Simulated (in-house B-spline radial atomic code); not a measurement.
# Pb⁵⁺: a fraction of an electron removed from 5p, part 2 of 2

How does the BLYP energy of Pb⁵⁺ change when part of an electron is removed from 5p?

Calculated with an in-house B-spline radial atomic code; scalar-relativistic (X2C) BLYP, spin-polarised. How does the BLYP energy of Pb⁵⁺ change when part of an electron is removed from 5p? The steps go on from the part before.

## 7. 0.5 electron removed from 5p

Settings, as recorded:

```ini
Z = 82
electrons = 76.5
configuration = [Kr] 4d10 4f14 5s2 5p5.5 5d9
hamiltonian = x2c
method = b88,lyp
spin_polarised = True
nucleus = fermi
rms_radius = 5.5012
mass_number = 208
atomic_mass = 207.976652005
speed_of_light = 137.035999084
```

Results of the run:

```text
{
  "status": "converged",
  "iterations": 9,
  "energy [hartree]": {"total": -20878.5549972, "kinetic": 24310.1827559, "nuclear": -52669.3950297, "coulomb": 7874.57435903, "xc": -393.917082489},
  "orbitals [hartree, bohr; first row names the columns]": [
    ["name", "occ", "eps", "<r>"],
    ["1s up", 1.0, -3228.0447, 0.015186],
    ["1s down", 1.0, -3228.0415, 0.015186],
    ["2s up", 1.0, -579.43719, 0.066711],
    ["2s down", 1.0, -579.43119, 0.066711],
    ["2p up", 3.0, -500.09078, 0.060748],
    ["2p down", 3.0, -500.08457, 0.060748],
    ["3s up", 1.0, -141.11127, 0.17398],
    ["3s down", 1.0, -141.10759, 0.17398],
    ["3p up", 3.0, -118.22351, 0.17551],
    ["3p down", 3.0, -118.21935, 0.17551],
    ["3d up", 5.0, -93.679047, 0.15986],
    ["3d down", 5.0, -93.673648, 0.15986],
    ["4s up", 1.0, -33.96116, 0.38426],
    ["4s down", 1.0, -33.953359, 0.38426],
    ["4p up", 3.0, -26.408138, 0.40883],
    ["4p down", 3.0, -26.400472, 0.4088],
    ["4d up", 5.0, -17.34506, 0.43106],
    ["4d down", 5.0, -17.336239, 0.43095],
    ["4f up", 7.0, -7.4868202, 0.45343],
    ["4f down", 7.0, -7.4756628, 0.45291],
    ["5s up", 1.0, -7.8465604, 0.84905],
    ["5s down", 1.0, -7.8037991, 0.84834],
    ["5p up", 3.0, -5.7108229, 0.96047],
    ["5p down", 2.5, -5.6643437, 0.96042],
    ["5d up", 5.0, -3.213916, 1.2064],
    ["5d down", 4.0, -3.1700066, 1.2105]
  ],
  "sum_r [bohr^k]": {"-1": 669.1182, "1": 35.25751, "2": 29.98328},
  "energy_minus_base [hartree]": 2.74284265
}
```

It took 0.19 s on 1 thread, shared host.

## 8. 0.53 electron removed from 5p

Settings: those of step 7 with these lines changed.

```diff
@@ -1,4 +1,4 @@
 Z = 82
-electrons = 76.5
-configuration = [Kr] 4d10 4f14 5s2 5p5.5 5d9
+electrons = 76.47
+configuration = [Kr] 4d10 4f14 5s2 5p5.47 5d9
 hamiltonian = x2c
```

Results of the run:

```text
{
  "status": "converged",
  "iterations": 9,
  "energy [hartree]": {"total": -20878.3847432, "kinetic": 24309.9926391, "nuclear": -52667.1956204, "coulomb": 7872.70759049, "xc": -393.889352374},
  "orbitals [hartree, bohr; first row names the columns]": [
    ["name", "occ", "eps", "<r>"],
    ["1s up", 1.0, -3228.0714, 0.015186],
    ["1s down", 1.0, -3228.0681, 0.015186],
    ["2s up", 1.0, -579.4629, 0.066711],
    ["2s down", 1.0, -579.45679, 0.066711],
    ["2p up", 3.0, -500.1166, 0.060748],
    ["2p down", 3.0, -500.11023, 0.060748],
    ["3s up", 1.0, -141.13655, 0.17398],
    ["3s down", 1.0, -141.13275, 0.17398],
    ["3p up", 3.0, -118.24881, 0.17551],
    ["3p down", 3.0, -118.24451, 0.17551],
    ["3d up", 5.0, -93.704342, 0.15986],
    ["3d down", 5.0, -93.6988, 0.15986],
    ["4s up", 1.0, -33.986223, 0.38426],
    ["4s down", 1.0, -33.97819, 0.38426],
    ["4p up", 3.0, -26.43317, 0.40883],
    ["4p down", 3.0, -26.425266, 0.4088],
    ["4d up", 5.0, -17.370048, 0.43105],
    ["4d down", 5.0, -17.360953, 0.43094],
    ["4f up", 7.0, -7.5117206, 0.4534],
    ["4f down", 7.0, -7.500216, 0.45288],
    ["5s up", 1.0, -7.8701454, 0.8489],
    ["5s down", 1.0, -7.8261875, 0.84819],
    ["5p up", 3.0, -5.7335819, 0.96014],
    ["5p down", 2.47, -5.6859263, 0.96012],
    ["5d up", 5.0, -3.2346644, 1.2051],
    ["5d down", 4.0, -3.1898235, 1.2094]
  ],
  "sum_r [bohr^k]": {"-1": 669.0915, "1": 35.21563, "2": 29.91578},
  "energy_minus_base [hartree]": 2.91309667
}
```

Wall time 0.2 s (1 thread, shared host).

## 9. 0.72 electron removed from 5p

Settings: those of step 8 with these lines changed.

```diff
@@ -1,4 +1,4 @@
 Z = 82
-electrons = 76.47
-configuration = [Kr] 4d10 4f14 5s2 5p5.47 5d9
+electrons = 76.28
+configuration = [Kr] 4d10 4f14 5s2 5p5.28 5d9
 hamiltonian = x2c
```

Results of the run:

```text
{
  "status": "converged",
  "iterations": 9,
  "energy [hartree]": {"total": -20877.2913959, "kinetic": 24308.7727917, "nuclear": -52653.195513, "coulomb": 7860.8445519, "xc": -393.713226469},
  "orbitals [hartree, bohr; first row names the columns]": [
    ["name", "occ", "eps", "<r>"],
    ["1s up", 1.0, -3228.2417, 0.015186],
    ["1s down", 1.0, -3228.2372, 0.015186],
    ["2s up", 1.0, -579.62659, 0.066711],
    ["2s down", 1.0, -579.61976, 0.066711],
    ["2p up", 3.0, -500.28098, 0.060748],
    ["2p down", 3.0, -500.27351, 0.060748],
    ["3s up", 1.0, -141.29747, 0.17398],
    ["3s down", 1.0, -141.29288, 0.17398],
    ["3p up", 3.0, -118.40983, 0.17551],
    ["3p down", 3.0, -118.40463, 0.17551],
    ["3d up", 5.0, -93.865323, 0.15986],
    ["3d down", 5.0, -93.858869, 0.15986],
    ["4s up", 1.0, -34.145691, 0.38425],
    ["4s down", 1.0, -34.136187, 0.38425],
    ["4p up", 3.0, -26.592443, 0.40881],
    ["4p down", 3.0, -26.583021, 0.40878],
    ["4d up", 5.0, -17.529043, 0.43102],
    ["4d down", 5.0, -17.5182, 0.43088],
    ["4f up", 7.0, -7.6701481, 0.45325],
    ["4f down", 7.0, -7.6564318, 0.45263],
    ["5s up", 1.0, -8.0201303, 0.84793],
    ["5s down", 1.0, -7.9685427, 0.84724],
    ["5p up", 3.0, -5.8783114, 0.95806],
    ["5p down", 2.28, -5.8231497, 0.95826],
    ["5d up", 5.0, -3.3667065, 1.1975],
    ["5d down", 4.0, -3.3158873, 1.2026]
  ],
  "sum_r [bohr^k]": {"-1": 668.9209, "1": 34.95198, "2": 29.49383},
  "energy_minus_base [hartree]": 4.00644397
}
```

Run time: 0.2 s. Hardware: 1 thread, shared host.

## 10. 0.81 electron removed from 5p

Settings: those of step 9 with these lines changed.

```diff
@@ -1,4 +1,4 @@
 Z = 82
-electrons = 76.28
-configuration = [Kr] 4d10 4f14 5s2 5p5.28 5d9
+electrons = 76.19
+configuration = [Kr] 4d10 4f14 5s2 5p5.19 5d9
 hamiltonian = x2c
```

Results of the run:

```text
{
  "status": "converged",
  "iterations": 10,
  "energy [hartree]": {"total": -20876.7643748, "kinetic": 24308.1855938, "nuclear": -52646.5221546, "coulomb": 7855.20170062, "xc": -393.629514618},
  "orbitals [hartree, bohr; first row names the columns]": [
    ["name", "occ", "eps", "<r>"],
    ["1s up", 1.0, -3228.3229, 0.015186],
    ["1s down", 1.0, -3228.3178, 0.015186],
    ["2s up", 1.0, -579.70461, 0.066711],
    ["2s down", 1.0, -579.69744, 0.066711],
    ["2p up", 3.0, -500.35932, 0.060748],
    ["2p down", 3.0, -500.35134, 0.060748],
    ["3s up", 1.0, -141.37416, 0.17398],
    ["3s down", 1.0, -141.36919, 0.17398],
    ["3p up", 3.0, -118.48657, 0.17551],
    ["3p down", 3.0, -118.48093, 0.17551],
    ["3d up", 5.0, -93.942038, 0.15985],
    ["3d down", 5.0, -93.93515, 0.15985],
    ["4s up", 1.0, -34.221668, 0.38424],
    ["4s down", 1.0, -34.211462, 0.38425],
    ["4p up", 3.0, -26.668324, 0.4088],
    ["4p down", 3.0, -26.658179, 0.40877],
    ["4d up", 5.0, -17.60479, 0.43101],
    ["4d down", 5.0, -17.593112, 0.43086],
    ["4f up", 7.0, -7.7456216, 0.45318],
    ["4f down", 7.0, -7.7308498, 0.45252],
    ["5s up", 1.0, -8.0915384, 0.84747],
    ["5s down", 1.0, -8.0363052, 0.84679],
    ["5p up", 3.0, -5.9472164, 0.95707],
    ["5p down", 2.19, -5.8884648, 0.95738],
    ["5d up", 5.0, -3.4296298, 1.194],
    ["5d down", 4.0, -3.3759309, 1.1994]
  ],
  "sum_r [bohr^k]": {"-1": 668.8396, "1": 34.82802, "2": 29.2972},
  "energy_minus_base [hartree]": 4.5334651
}
```

It took 0.21 s on 1 thread, shared host.

## 11. 0.88 electron removed from 5p

Settings: those of step 10 with these lines changed.

```diff
@@ -1,4 +1,4 @@
 Z = 82
-electrons = 76.19
-configuration = [Kr] 4d10 4f14 5s2 5p5.19 5d9
+electrons = 76.12
+configuration = [Kr] 4d10 4f14 5s2 5p5.12 5d9
 hamiltonian = x2c
```

Results of the run:

```text
{
  "status": "converged",
  "iterations": 10,
  "energy [hartree]": {"total": -20876.3504002, "kinetic": 24307.7244874, "nuclear": -52641.3129033, "coulomb": 7850.80229345, "xc": -393.56427766},
  "orbitals [hartree, bohr; first row names the columns]": [
    ["name", "occ", "eps", "<r>"],
    ["1s up", 1.0, -3228.3863, 0.015186],
    ["1s down", 1.0, -3228.3807, 0.015186],
    ["2s up", 1.0, -579.76551, 0.066711],
    ["2s down", 1.0, -579.75807, 0.066711],
    ["2p up", 3.0, -500.42048, 0.060748],
    ["2p down", 3.0, -500.4121, 0.060748],
    ["3s up", 1.0, -141.434, 0.17398],
    ["3s down", 1.0, -141.42874, 0.17398],
    ["3p up", 3.0, -118.54645, 0.17551],
    ["3p down", 3.0, -118.54048, 0.17551],
    ["3d up", 5.0, -94.001912, 0.15985],
    ["3d down", 5.0, -93.994686, 0.15985],
    ["4s up", 1.0, -34.280957, 0.38424],
    ["4s down", 1.0, -34.270203, 0.38424],
    ["4p up", 3.0, -26.727539, 0.4088],
    ["4p down", 3.0, -26.716827, 0.40876],
    ["4d up", 5.0, -17.663898, 0.431],
    ["4d down", 5.0, -17.651568, 0.43083],
    ["4f up", 7.0, -7.8045151, 0.45312],
    ["4f down", 7.0, -7.7889188, 0.45243],
    ["5s up", 1.0, -8.1472392, 0.84711],
    ["5s down", 1.0, -8.0891563, 0.84644],
    ["5p up", 3.0, -6.000964, 0.95631],
    ["5p down", 2.12, -5.9394046, 0.95669],
    ["5d up", 5.0, -3.4787368, 1.1913],
    ["5d down", 4.0, -3.4227767, 1.197]
  ],
  "sum_r [bohr^k]": {"-1": 668.7762, "1": 34.73201, "2": 29.14566},
  "energy_minus_base [hartree]": 4.94743974
}
```

Run time: 0.21 s. Hardware: 1 thread, shared host.

## 12. 1 electron removed from 5p

Settings: those of step 11 with these lines changed.

```diff
@@ -1,4 +1,4 @@
 Z = 82
-electrons = 76.12
-configuration = [Kr] 4d10 4f14 5s2 5p5.12 5d9
+electrons = 76.0
+configuration = [Kr] 4d10 4f14 5s2 5p5 5d9
 hamiltonian = x2c
```

Results of the run:

```text
{
  "status": "converged",
  "iterations": 10,
  "energy [hartree]": {"total": -20875.6324188, "kinetic": 24306.9253094, "nuclear": -52632.3452887, "coulomb": 7843.23976309, "xc": -393.452202702},
  "orbitals [hartree, bohr; first row names the columns]": [
    ["name", "occ", "eps", "<r>"],
    ["1s up", 1.0, -3228.4954, 0.015186],
    ["1s down", 1.0, -3228.489, 0.015186],
    ["2s up", 1.0, -579.87035, 0.066711],
    ["2s down", 1.0, -579.86244, 0.066711],
    ["2p up", 3.0, -500.52576, 0.060747],
    ["2p down", 3.0, -500.51668, 0.060747],
    ["3s up", 1.0, -141.53701, 0.17398],
    ["3s down", 1.0, -141.53125, 0.17398],
    ["3p up", 3.0, -118.64953, 0.17551],
    ["3p down", 3.0, -118.64298, 0.17551],
    ["3d up", 5.0, -94.104966, 0.15985],
    ["3d down", 5.0, -94.097157, 0.15985],
    ["4s up", 1.0, -34.382987, 0.38423],
    ["4s down", 1.0, -34.371289, 0.38424],
    ["4p up", 3.0, -26.829438, 0.40879],
    ["4p down", 3.0, -26.81775, 0.40874],
    ["4d up", 5.0, -17.765612, 0.43098],
    ["4d down", 5.0, -17.752158, 0.4308],
    ["4f up", 7.0, -7.905857, 0.45303],
    ["4f down", 7.0, -7.8888401, 0.45227],
    ["5s up", 1.0, -8.243047, 0.84649],
    ["5s down", 1.0, -8.1800494, 0.84583],
    ["5p up", 3.0, -6.0934115, 0.95501],
    ["5p down", 2.0, -6.0270066, 0.95551],
    ["5d up", 5.0, -3.5632534, 1.1867],
    ["5d down", 4.0, -3.5033736, 1.1929]
  ],
  "sum_r [bohr^k]": {"-1": 668.6669, "1": 34.56824, "2": 28.88865},
  "energy_minus_base [hartree]": 5.66542108
}
```

Wall time 0.21 s (1 thread, shared host).

## 13. The energy along the path

The summary covers parts 1 to 2.

| fraction | energy change (eV) | less the straight line (eV) | level 5p down (eV) | sum of <r²> (bohr²) |
| --- | --- | --- | --- | --- |
| 0 | 0.0000 | 0.0000 | -144.44 | 31.146 |
| 0.09 | 13.0776 | -0.7971 | -146.17 | 30.931 |
| 0.15 | 21.8827 | -1.2418 | -147.33 | 30.790 |
| 0.32 | 47.2086 | -2.1239 | -150.62 | 30.394 |
| 0.39 | 57.8000 | -2.3240 | -151.99 | 30.233 |
| 0.5 | 74.6366 | -2.4454 | -154.13 | 29.983 |
| 0.53 | 79.2694 | -2.4375 | -154.72 | 29.916 |
| 0.72 | 109.0209 | -1.9772 | -158.46 | 29.494 |
| 0.81 | 123.3619 | -1.5109 | -160.23 | 29.297 |
| 0.88 | 134.6267 | -1.0376 | -161.62 | 29.146 |
| 1 | 154.1640 | 0.0000 | -164.00 | 28.889 |

**Reading.** From fraction 0 to 1 the energy changes by 154.164 eV. It sags under the straight line by up to 2.45 eV (at 0.5). Slater's transition state, the slope from the orbital energy at fraction 0.5 (Janak's theorem), gives 154.135 eV for the whole step.
